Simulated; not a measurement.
**Cd2Cu3: from a guess to a relaxed structure**

The task: take a trial cell of Cd2Cu3 to zero force and stress, then test the end with a random kick.

Computed with an electronic-structure code (DFT PBE, scalar-relativistic, plane waves, PAW, unless a step's input says otherwise).

### Step 1. Starting point

Symmetry: P-3m1, No. 164, trigonal system. Conventional cell: a = 2.765 Å, b = 2.765 Å, c = 11.871 Å, α = 90.00°, β = 90.00°, γ = 120.00°. Cd (site symmetry 3m) is surrounded by 6 Cd at 2.77 Å and 6 Cu at 2.90 Å. Cu (site symmetry 3m) is surrounded by 9 Cu at 2.70 to 2.77 Å and 3 Cd at 2.90 Å. Around Cu (site symmetry -3m) lie 6 Cu at 2.77 Å and 6 Cd at 2.90 Å.

Coordinates:

```cif
data_structure
_symmetry_space_group_name_H-M 'P-3m1'
_symmetry_Int_Tables_number 164
_cell_length_a 2.7654
_cell_length_b 2.7654
_cell_length_c 11.8713
_cell_angle_alpha 90.000
_cell_angle_beta 90.000
_cell_angle_gamma 120.000
_cell_volume 78.62
loop_
_atom_site_label
_atom_site_type_symbol
_atom_site_symmetry_multiplicity
_atom_site_Wyckoff_symbol
_atom_site_fract_x
_atom_site_fract_y
_atom_site_fract_z
_atom_site_occupancy
Cd1 Cd 2 d 0.33333 0.66667 0.29597 1
Cu1 Cu 2 d 0.33333 0.66667 0.90807 1
Cu2 Cu 1 b 0.00000 0.00000 0.50000 1
```

Recipe of the guess: close-packed layers stacked ABACB|A (P-3m1, No. 164). Lengths come from tabulated atomic sizes and are only a guess.

### Step 2. Probe: one point on a coarse mesh

Input file input.yaml:

```yaml
crystal:
  lattice:
    - [2.76540139, 0.0, 0.0]
    - [-1.3827007, 2.39490786, 0.0]
    - [0.0, 0.0, 11.87128042]
  atoms:
    - { symbol: Cd, position: [0.33333333, 0.66666667, 0.29596655] }
    - { symbol: Cd, position: [0.66666667, 0.33333333, 0.70403345] }
    - { symbol: Cu, position: [0.33333333, 0.66666667, 0.90806691] }
    - { symbol: Cu, position: [0.66666667, 0.33333333, 0.09193309] }
    - { symbol: Cu, position: [0.0, 0.0, 0.5] }
basis:
  ecutwfc: 420
kpoints:
  mp_grid: { grid: [6, 6, 2] }
hamiltonian:
  xc: pbe
scf:
  occupations: { method: gaussian, width: 0.1 }
  lower_state_search: "off"
output:
  forces: true
  stress: true
  eigenvalues: true
```

Run with:

```sh
$ dft run input.yaml --threads 1 --pin off --max-ram 2560MiB --backend cpu --events-out ev --progress --plain --runs-dir out
```

The log of the run (excerpt; [...] marks lines left out):

```text
Warning: RAYON_NUM_THREADS=1 ignored (pool sized by the plan → 1); use --threads N
[...]
Pseudopotentials: kind: paw
Pseudopotential: Cd, paw, valence charge 20, recommended cutoff 420 eV (normal), Cd.paw
Pseudopotential: Cu, paw, valence charge 19, recommended cutoff 420 eV (normal), Cu.paw
Functional definition: PBE
[...]
Crystal: 5 atoms, lattice volume = 78.622 Å³
Basis set: ecut = 420 eV, 1527 PW (Γ), exchange–correlation on 40×40×160 points (8 copies of the dense FFT grid, shifted against one another)
Bands: 59, of which v1, the nominal top of the filled ones, is band 49 counted from 1 (48 counted from 0)
Symmetry: 12 space group operations
Space group: P-3m1 (ITA 164), of the structure as read, at distance tolerance 4.3e-5 Å
[...]
SCF converged after 7 iterations
Free energy (F): -36383.490675 eV
[...]
E sigma→0 (E₀):  -36383.486965 eV
Entropy (-TS):   -0.007421 eV (-1.484 meV/atom)
Fermi energy:    15.517439 eV
[...]
--- Forces (eV/Å), atoms counted from 1 ---
  atom   1  Cd     0.00000000    -0.00000000    -0.01278238
  atom   2  Cd    -0.00000000     0.00000000     0.01278238
  atom   3  Cu     0.00000000    -0.00000000     0.49055280
  atom   4  Cu     0.00000000     0.00000000    -0.49055280
  atom   5  Cu    -0.00000000     0.00000000     0.00000000
[...]
--- Stress (GPa, compression-positive) ---
        4.344589      -0.000000      -0.000000
       -0.000000       4.344589       0.000000
        0.000000       0.000000      -5.898370
  P = ⅓ Tr σ = 0.9303 GPa (9.303 kbar)
--- Band table (eV; the first three rows and the last of 14) ---
[...]
```

It took 3 s on 1 thread of Intel Xeon Platinum 8223CL at 3.00GHz (Skylake/Cascade Lake), shared host; peak memory 0.41 GiB.

From the probe: pressure 0.9 GPa, largest force 0.49 eV/Å, gap on this mesh none (metal). A cheap, loose relaxation comes first.

[end of part 1 of 4]
